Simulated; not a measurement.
**interstitial Ti in Si: molecular dynamics**

Purpose: to see whether the interstitial stays in its void or moves on. The start is relaxed first. Runs: 190 steps of 3 fs under a Langevin thermostat at 600 K; 200 steps of 3 fs under a Langevin thermostat at 840 K. The host cell (diamond) has 16 atoms; the extra atom is the last.

Method: DFT PBE, plane waves, PAW, scalar-relativistic, no spin polarisation.

## (1) The starting structure

The cell holds 17 atoms (Si16Ti): a = 7.679 Å, b = 7.679 Å, c = 7.679 Å, α = 60.00°, β = 60.00°, γ = 60.00°.

The coordinates stand in the first input below.

## (2) Preparing the start

input.yaml

```yaml
crystal:
  lattice:
    - [0.0, 5.43, 5.43]
    - [5.43, 0.0, 5.43]
    - [5.43, 5.43, 0.0]
  atoms:
    - { symbol: Si, position: [0.0, 0.0, 0.0] }
    - { symbol: Si, position: [0.125, 0.125, 0.125] }
    - { symbol: Si, position: [0.0, 0.0, 0.5] }
    - { symbol: Si, position: [0.125, 0.125, 0.625] }
    - { symbol: Si, position: [0.0, 0.5, 0.0] }
    - { symbol: Si, position: [0.125, 0.625, 0.125] }
    - { symbol: Si, position: [0.0, 0.5, 0.5] }
    - { symbol: Si, position: [0.125, 0.625, 0.625] }
    - { symbol: Si, position: [0.5, 0.0, 0.0] }
    - { symbol: Si, position: [0.625, 0.125, 0.125] }
    - { symbol: Si, position: [0.5, 0.0, 0.5] }
    - { symbol: Si, position: [0.625, 0.125, 0.625] }
    - { symbol: Si, position: [0.5, 0.5, 0.0] }
    - { symbol: Si, position: [0.625, 0.625, 0.125] }
    - { symbol: Si, position: [0.5, 0.5, 0.5] }
    - { symbol: Si, position: [0.625, 0.625, 0.625] }
    - { symbol: Ti, position: [0.3802992, 0.368939, 0.3707254] }
basis:
  ecutwfc: 420.0
kpoints:
  mp_grid: { grid: [2, 2, 2] }
hamiltonian:
  xc: pbe
  pseudopotentials: { kind: paw, paw: { folder: soft_1 } }
scf:
  occupations: { method: fermi_dirac, width: 0.02 }
  lower_state_search: "off"
relax:
  f_tol: 0.08
  max_steps: 25
  adjacent_minimum: "off"
output:
  write_density: true
  write_potential: true
  elf: true
  volumetric_format: npy
```

On the command line:

```bash
$ dft run input.yaml --threads 1 --pin off --max-ram 3072MiB --backend cpu --events-out ev --progress --plain --runs-dir out
```

The log of the run, cut to the lines that bear on the results:

```text
Warning: RAYON_NUM_THREADS=1 ignored (pool sized by the plan → 1); use --threads N
[...]
Pseudopotentials: kind: paw
Pseudopotential: Si, paw, valence charge 4, recommended cutoff 420 eV (normal), <dir>
Pseudopotential: Ti, paw, valence charge 12, recommended cutoff 420 eV (normal), <dir>
Functional definition: PBE
[...]
Crystal: 17 atoms, lattice volume = 320.206 Å³
Basis set: ecut = 420 eV, 6231 PW (Γ), exchange–correlation on 108×108×108 points (8 copies of the dense FFT grid, shifted against one another)
Bands: 55, of which v1, the nominal top of the filled ones, is band 38 counted from 1 (37 counted from 0)
Symmetry: 1 space group operations
Space group: P1 (ITA 1), of the structure as read, at distance tolerance 6.8e-5 Å
k-points: 8
[...]
relax step   1: F+E_penalty+E_count = -12669.82621839 eV  Δ(F+E_penalty+E_count) = +0.000e0 eV  max|allowed force component| = 1.225e0 eV/Å  Δτ_max = 0.0000 Å  (8 SCF iters, dr2 threshold 1.00e-4 eV, accepted)
[...]
relax step   2: F+E_penalty+E_count = -12670.19930947 eV  Δ(F+E_penalty+E_count) = -3.731e-1 eV  max|allowed force component| = 3.605e-1 eV/Å  Δτ_max = 0.0575 Å  (6 SCF iters, dr2 threshold 9.37e-5 eV, accepted)
[...]
relax step   3: F+E_penalty+E_count = -12670.22608307 eV  Δ(F+E_penalty+E_count) = -2.677e-2 eV  max|allowed force component| = 4.388e-2 eV/Å  Δτ_max = 0.0248 Å  (6 SCF iters, dr2 threshold 8.12e-6 eV, accepted)
[...]
SCF iter   4: F=-12670.226083 eV  HF=-12670.226083 eV  |F-HF|=1.04e-10  |Δ(HF+E_count)|=  4.15e-10  Δρ=1.92e-7  dr2=1.78e-10  ethr=1.37e-12  ⟨swp⟩=2.8  Hψ=601  notcnv=0  defer=64
```

## (3) The log goes on: start relaxed

Output, continued:

```text
iter 5 did not close the SCF: its close was put off for the readings that it lacked (scf_convergence_deferred on its scf_iter line)
SCF iter   5: F=-12670.226083 eV  HF=-12670.226083 eV  |F-HF|=1.82e-12  |Δ(HF+E_count)|=  1.40e-10  Δρ=2.88e-8  dr2=2.93e-12  ethr=1.00e-12  ⟨swp⟩=2.0  Hψ=472  notcnv=0  defer=64
SCF iter   6: F=-12670.226083 eV  HF=-12670.226083 eV  |F-HF|=0.00e0  |Δ(HF+E_count)|=  1.82e-12  Δρ=1.11e-8  dr2=3.40e-13  ethr=1.00e-12  ⟨swp⟩=5.0  Hψ=1754  notcnv=0
SCF 4 converged in 6 iterations: F = -12670.226083 eV  dr2 = 3.40e-13
relax step   4: F+E_penalty+E_count = -12670.22608309 eV  Δ(F+E_penalty+E_count) = -2.294e-8 eV  max|allowed force component| = 4.393e-2 eV/Å  Δτ_max = 0.0000 Å  (6 SCF iters, accepted)
NSCF: frozen V_eff on 8 k-points
the band table was solved once a step of the walk had ended and its energy, with any forces and stress, was formed, with the checks that follow a solve (2818 applications of the Hamiltonian). They found nothing against the state; the energy, forces and stress were not computed again (output.eigenvalues in the input reference)
SCF converged after 6 iterations
Free energy (F): -12670.226083 eV
Harris-Foulkes:  -12670.226083 eV  (|F-HF|=0.00e0)
Internal energy: -12670.202087 eV  (E = F + TS)
E sigma→0 (E₀):  -12670.214085 eV
Entropy (-TS):   -0.023996 eV (-1.412 meV/atom)
Fermi energy:    7.590319 eV
--- Per-component energies (eV) ---
  E_band       = -107.530203
  E_kinetic    = 946.185487
  E_local      = -2115.236834  (includes V_loc(G=0)·N_el)
  E_nonlocal   = 426.968322
  E_hartree    = 875.591047
  E_xc         = -1023.381591
  E_vxc        = -914.981600  (∫ρ·V_xc dr)
  E_paw        = -9229.266794  (= ΣΔE_a)
  E_vpaw       = -201.648187  (= ΣTr[D̂ρ^β])
  E_aug_tail   = 0.000518  (compensation charges beyond the density's cutoff)
  E_ewald      = -2551.062243
  E_smearing   = -0.023996  (= −TS)
  E_closure    = 0.000000  (closes the sum)
  Σ components = -12670.226083   (vs F -12670.226083, Δ=0.00e0)
--- Forces (eV/Å), atoms counted from 1 ---
  atom   1  Si    -0.00315366    -0.00743972    -0.00687532
  atom   2  Si    -0.00078675    -0.00002461     0.00006813
  atom   3  Si     0.00561741     0.00234628    -0.00243594
  atom   4  Si    -0.00118520     0.00730721     0.00679191
  atom   5  Si     0.00485560    -0.00218617     0.00210147
  atom   6  Si     0.00005028     0.00365023     0.00713001
  atom   7  Si    -0.04357371     0.02807989     0.02478518
  atom   8  Si     0.01489411    -0.00043329     0.00064286
  atom   9  Si    -0.00326692     0.00690356     0.00747583
  atom  10  Si     0.01774858     0.00059303    -0.00075596
  atom  11  Si     0.02138348    -0.03804031     0.03840674
  atom  12  Si    -0.00099535    -0.00712593    -0.00727964
  atom  13  Si     0.01982814     0.04023786    -0.03988538
  atom  14  Si     0.00023812    -0.00710381    -0.00400934
  atom  15  Si    -0.04392994    -0.02476461    -0.02807755
  atom  16  Si     0.00244844    -0.00002978    -0.00002922
  atom  17  Ti     0.00982719    -0.00196978     0.00194618
  max |Σ_I F_I| component: 1.62e-7 eV/Å
--- Band table (eV; the first three rows and the last of 8) ---
  k-point 0: bands = ["-49.1929", "-25.5782", "-25.5778", "-25.5764", "-5.0651", "-2.8646", "-2.6300", "-2.6282", "-2.6277", "-1.0911", "-0.9135", "-0.9133", "-0.9113", "-0.9101", "-0.9092", "-0.0854", "-0.0439", "-0.0434", "-0.0421", "3.9000", "3.9009", "3.9013", "4.1975", "4.1983", "4.1997", "4.9487", "4.9499", "5.1314", "5.1314", "5.1320", "5.8654", "5.8656", "5.8682", "6.6014", "6.6025", "6.6038", "7.1843", "7.1868", "7.1880", "7.4851", "7.4895", "7.8442", "8.4371", "8.4384", "8.4406", "8.4936", "8.8245", "8.8278", "8.8307", "9.1403", "9.1427", "10.2785", "10.2801", "10.2807", "10.2940"]
  k-point 1: bands = ["-49.1929", "-25.5782", "-25.5778", "-25.5764", "-4.3598", "-4.1442", "-2.5612", "-2.3316", "-2.3264", "-2.2574", "-2.2038", "-2.2015", "0.3435", "0.4140", "0.4163", "0.5561", "0.5595", "0.6248", "2.6871", "2.9189", "3.1572", "3.1602", "3.2695", "3.4597", "3.5004", "3.5024", "4.2653", "4.2679", "4.7260", "4.7289", "4.8034", "4.8967", "5.6159", "5.6160", "6.2235", "6.2258", "7.3128", "7.6178", "7.6244", "8.0299", "8.0310", "8.3942", "8.8106", "8.8930", "8.8974", "8.8984", "9.8189", "9.9332", "9.9383", "10.5472", "10.5519", "10.8154", "10.8177", "11.3689", "11.3692"]
  k-point 2: bands = ["-49.1929", "-25.5782", "-25.5778", "-25.5764", "-4.3602", "-4.1438", "-2.5612", "-2.3314", "-2.3272", "-2.2572", "-2.2035", "-2.2017", "0.3443", "0.4144", "0.4162", "0.5565", "0.5592", "0.6239", "2.6869", "2.9188", "3.1573", "3.1598", "3.2694", "3.4599", "3.5006", "3.5023", "4.2657", "4.2679", "4.7265", "4.7291", "4.8019", "4.8979", "5.6155", "5.6159", "6.2241", "6.2258", "7.3118", "7.6179", "7.6229", "8.0298", "8.0308", "8.3949", "8.8097", "8.8944", "8.8979", "8.8984", "9.8186", "9.9341", "9.9381", "10.5480", "10.5515", "10.8164", "10.8174", "11.3687", "11.3691"]
  k-point 7: bands = ["-49.1929", "-25.5782", "-25.5778", "-25.5764", "-4.3577", "-4.1468", "-2.5617", "-2.3307", "-2.3261", "-2.2579", "-2.2045", "-2.2004", "0.3417", "0.4127", "0.4176", "0.5561", "0.5602", "0.6279", "2.6862", "2.9173", "3.1552", "3.1596", "3.2695", "3.4601", "3.4989", "3.5026", "4.2678", "4.2684", "4.7246", "4.7255", "4.8105", "4.8921", "5.6176", "5.6183", "6.2214", "6.2246", "7.3142", "7.6224", "7.6244", "8.0315", "8.0325", "8.3946", "8.8136", "8.8909", "8.8928", "8.9005", "9.8182", "9.9338", "9.9376", "10.5452", "10.5509", "10.8149", "10.8180", "11.3673", "11.3682"]
--- Relaxed structure (4 steps of the walk, 4 accepted, 0 SCFs on fresh bases) ---
  F+E_penalty+E_count = -12670.22608309 eV   max|allowed force component| = 4.393e-2 eV/Å
  atoms:
    - { symbol: Si, position: [0.0018107059124584546, 0.0009591896876576845, 0.0011498280619453257] }
    - { symbol: Si, position: [0.1255930609818165, 0.1242770365066329, 0.12455393632109171] }
    - { symbol: Si, position: [0.002041111683791166, 0.0008700929002796644, 0.4950651359654798] }
    - { symbol: Si, position: [0.12156749600693437, 0.12161246947579438, 0.6279182945303948] }
    - { symbol: Si, position: [0.0020686667808241244, 0.49479653568218307, 0.0010849525630045598] }
    - { symbol: Si, position: [0.12169870260578397, 0.6277037390351062, 0.12166840992824524] }
    - { symbol: Si, position: [-0.012659069805402323, 0.5040111964040923, 0.5040763876003505] }
    - { symbol: Si, position: [0.12226590838567031, 0.6276190645505146, 0.6278599287565515] }
    - { symbol: Si, position: [0.4960978910161735, 0.0009599036528204763, 0.001149322971358585] }
    - { symbol: Si, position: [0.6285897338926407, 0.12145791882571283, 0.12138208799806954] }
    - { symbol: Si, position: [0.5042064876146974, -0.01272079139452223, 0.5043107254993808] }
    - { symbol: Si, position: [0.6289187659099518, 0.12161061333683726, 0.6279158163705554] }
    - { symbol: Si, position: [0.5042625060523057, 0.5043043644944202, -0.012823797317837893] }
    - { symbol: Si, position: [0.6289479204414212, 0.6277029030751617, 0.1216648682372663] }
    - { symbol: Si, position: [0.5045808834446707, 0.5040180549706897, 0.5040804811975209] }
    - { symbol: Si, position: [0.6250103896700754, 0.6250775245606017, 0.6249235609639392] }
    - { symbol: Ti, position: [0.3752980394061877, 0.37467918423601804, 0.37474546035268463] }
```

Wall time 34 s (1 thread of Arm Neoverse V1, shared host); peak memory 0.56 GiB.

The steps of the relaxation:

```
step  energy from step 1 (eV/cell)  largest force component (eV/Å)
   1                        0.0000                          1.2245
   2                       -0.3731                          0.3605
   3                       -0.3999                          0.0439
   4                       -0.3999                          0.0439
```

Step 1 is the start. Step 4 solves the same geometry again.

The largest move, 0.08 Å, is shared by several atoms, Si13 among them.

## (4) Run 1

190 steps of 3 fs under a Langevin thermostat at 600 K, from the relaxed start.

input.yaml

```yaml
crystal:
  lattice:
    - [0.0, 5.43, 5.43]
    - [5.43, 0.0, 5.43]
    - [5.43, 5.43, 0.0]
  atoms:
    - { symbol: Si, position: [0.00181071, 0.00095919, 0.00114983] }
    - { symbol: Si, position: [0.12559306, 0.12427704, 0.12455394] }
    - { symbol: Si, position: [0.00204111, 0.00087009, 0.49506514] }
    - { symbol: Si, position: [0.1215675, 0.12161247, 0.62791829] }
    - { symbol: Si, position: [0.00206867, 0.49479654, 0.00108495] }
    - { symbol: Si, position: [0.1216987, 0.62770374, 0.12166841] }
    - { symbol: Si, position: [-0.01265907, 0.5040112, 0.50407639] }
    - { symbol: Si, position: [0.12226591, 0.62761906, 0.62785993] }
    - { symbol: Si, position: [0.49609789, 0.0009599, 0.00114932] }
    - { symbol: Si, position: [0.62858973, 0.12145792, 0.12138209] }
    - { symbol: Si, position: [0.50420649, -0.01272079, 0.50431073] }
    - { symbol: Si, position: [0.62891877, 0.12161061, 0.62791582] }
    - { symbol: Si, position: [0.50426251, 0.50430436, -0.0128238] }
    - { symbol: Si, position: [0.62894792, 0.6277029, 0.12166487] }
    - { symbol: Si, position: [0.50458088, 0.50401805, 0.50408048] }
    - { symbol: Si, position: [0.62501039, 0.62507752, 0.62492356] }
    - { symbol: Ti, position: [0.37529804, 0.37467918, 0.37474546] }
basis:
  ecutwfc: 420.0
kpoints:
  mp_grid: { grid: [2, 2, 2] }
hamiltonian:
  xc: pbe
  pseudopotentials: { kind: paw, paw: { folder: soft_1 } }
scf:
  occupations: { method: fermi_dirac, width: 0.02 }
  lower_state_search: "off"
md:
  timestep: 3.0
  n_steps: 190
  ensemble: nvt_langevin
  temperature: 600.0
  initial_velocities: maxwell_boltzmann
  seed: 790133
  friction: 0.05
```

On the command line:

```bash
$ dft run input.yaml --threads 1 --pin off --max-ram 3072MiB --backend cpu --events-out ev --progress --plain --runs-dir out
```

The log of the run, cut to the lines that bear on the results:

```text
Warning: md: disabling space-group detection — thermal motion breaks the input geometry's symmetry, so no spatial operation reduces the k-mesh or symmetrises the density; time reversal is kept, so that k and −k are solved as one point where they differ and the mesh holds both, and exact [...]
Warning: RAYON_NUM_THREADS=1 ignored (pool sized by the plan → 1); use --threads N
[...]
Pseudopotentials: kind: paw
Pseudopotential: Si, paw, valence charge 4, recommended cutoff 420 eV (normal), <dir>
Pseudopotential: Ti, paw, valence charge 12, recommended cutoff 420 eV (normal), <dir>
Functional definition: PBE
[...]
md step     9: t =    27.00 fs  T =   478.2 K  F+E_penalty+E_count = -12669.14943457 eV  E_kin = 1.050871 eV  (6 SCF iters)
[...]
md step    18: t =    54.00 fs  T =   678.3 K  F+E_penalty+E_count = -12669.27623683 eV  E_kin = 1.490450 eV  (7 SCF iters)
[...]
md step    27: t =    81.00 fs  T =   364.4 K  F+E_penalty+E_count = -12669.08673560 eV  E_kin = 0.800813 eV  (6 SCF iters)
[...]
md step    34: t =   102.00 fs  T =   599.5 K  F+E_penalty+E_count = -12669.23824638 eV  E_kin = 1.317253 eV  (7 SCF iters)
md step    35: t =   105.00 fs  T =   577.9 K  F+E_penalty+E_count = -12669.23680158 eV  E_kin = 1.269913 eV  (7 SCF iters)
```

## (5) The log goes on: dynamics from the start

The log, continued, cut to the lines that bear on the results:

```text
md step    36: t =   108.00 fs  T =   500.6 K  F+E_penalty+E_count = -12669.25916303 eV  E_kin = 1.099933 eV  (6 SCF iters)
[...]
md step    58: t =   174.00 fs  T =   451.2 K  F+E_penalty+E_count = -12668.88319452 eV  E_kin = 0.991462 eV  (6 SCF iters)
[...]
md step    80: t =   240.00 fs  T =   916.7 K  F+E_penalty+E_count = -12669.05930810 eV  E_kin = 2.014309 eV  (7 SCF iters)
[...]
  atom   3  Si     0.06754451     0.36803109    -0.70496675
  atom   4  Si    -1.26457788    -0.31663021     1.28613084
  atom   5  Si     0.25707960    -0.32742999     0.13299796
  atom   6  Si    -1.13114289    -0.08305798    -0.63780445
  atom   7  Si     1.35634910     0.32969789    -0.75796762
  atom   8  Si     0.01703544    -1.16010663    -0.97645788
[...]
--- MD trajectory: 190 steps, t = 0.0 → 570.0 fs ---
  final state: T = 661.2 K   F+E_penalty+E_count = -12668.48124345 eV   E_kin = 1.452957 eV
```

Run time: 20 min. Hardware: 1 thread of Arm Neoverse V1, shared host; peak memory 0.62 GiB.

(Part 1 of 3 ends here.)
